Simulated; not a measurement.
# Zn5S2O3: the cost of one run

Method: DFT PBE, scalar-relativistic, plane waves, PAW.

## Step 1: The system as given

Symmetry: I4/mmm, No. 139, tetragonal system. Conventional cell: a = 3.470 Å, b = 3.470 Å, c = 24.535 Å, α = 90.00°, β = 90.00°, γ = 90.00°. Around Zn (site symmetry 4mm) lie 2 O at 2.45 Å and 4 S at 2.45 Å. Zn (site symmetry 4mm) is surrounded by 5 O at 2.45 Å and 1 S at 2.45 Å. Zn (site symmetry 4/mmm) is surrounded by 2 S at 2.45 Å and 4 O at 2.45 Å. Around S (site symmetry 4mm) lie 6 Zn at 2.45 Å. O (site symmetry 4mm) has 6 Zn at 2.45 Å in its first shell of neighbours. O (site symmetry 4/mmm) is surrounded by 6 Zn at 2.45 Å.

Structure file:

```
CELL_PARAMETERS angstrom
-1.73491 1.73491 12.26766
1.73491 -1.73491 12.26766
1.73491 1.73491 -12.26766
ATOMIC_POSITIONS crystal
Zn 0.60000 0.60000 0.00000
Zn 0.20000 0.20000 0.00000
Zn 0.80000 0.80000 0.00000
Zn 0.40000 0.40000 0.00000
Zn 0.00000 0.00000 0.00000
S 0.90000 0.90000 0.00000
S 0.10000 0.10000 0.00000
O 0.70000 0.70000 0.00000
O 0.30000 0.30000 0.00000
O 0.50000 0.50000 0.00000
```

The start is an ordering of an alloy on its end members' structure types: elements ordered on the sites of the ZnO type, O/S on O (I4/mmm, No. 139).

## Step 2: The guess as it stands, on a coarse mesh

File input.yaml:

```yaml
crystal:
  lattice:
    - [-1.73490901, 1.73490901, 12.26765924]
    - [1.73490901, -1.73490901, 12.26765924]
    - [1.73490901, 1.73490901, -12.26765924]
  atoms:
    - { symbol: Zn, position: [0.6, 0.6, 0.0] }
    - { symbol: Zn, position: [0.2, 0.2, 0.0] }
    - { symbol: Zn, position: [0.8, 0.8, 0.0] }
    - { symbol: Zn, position: [0.4, 0.4, 0.0] }
    - { symbol: Zn, position: [0.0, 0.0, 0.0] }
    - { symbol: S, position: [0.9, 0.9, 0.0] }
    - { symbol: S, position: [0.1, 0.1, 0.0] }
    - { symbol: O, position: [0.7, 0.7, 0.0] }
    - { symbol: O, position: [0.3, 0.3, 0.0] }
    - { symbol: O, position: [0.5, 0.5, 0.0] }
basis:
  ecutwfc: 420
kpoints:
  mp_grid: { grid: [8, 8, 8] }
hamiltonian:
  xc: pbe
scf:
  occupations: { method: gaussian, width: 0.1 }
  lower_state_search: "off"
output:
  forces: true
  stress: true
  eigenvalues: true
```

Started as:

```
dft run input.yaml --threads 4 --pin off --max-ram 8192MiB --backend cpu --events-out ev --progress --plain --runs-dir out
```

**Question.** How long does this run take on 4 threads of Intel Xeon Platinum 8259CL at 2.50GHz (Skylake/Cascade Lake), shared host, and how much memory does it need?

About 11 s, with a peak of 0.79 GiB.
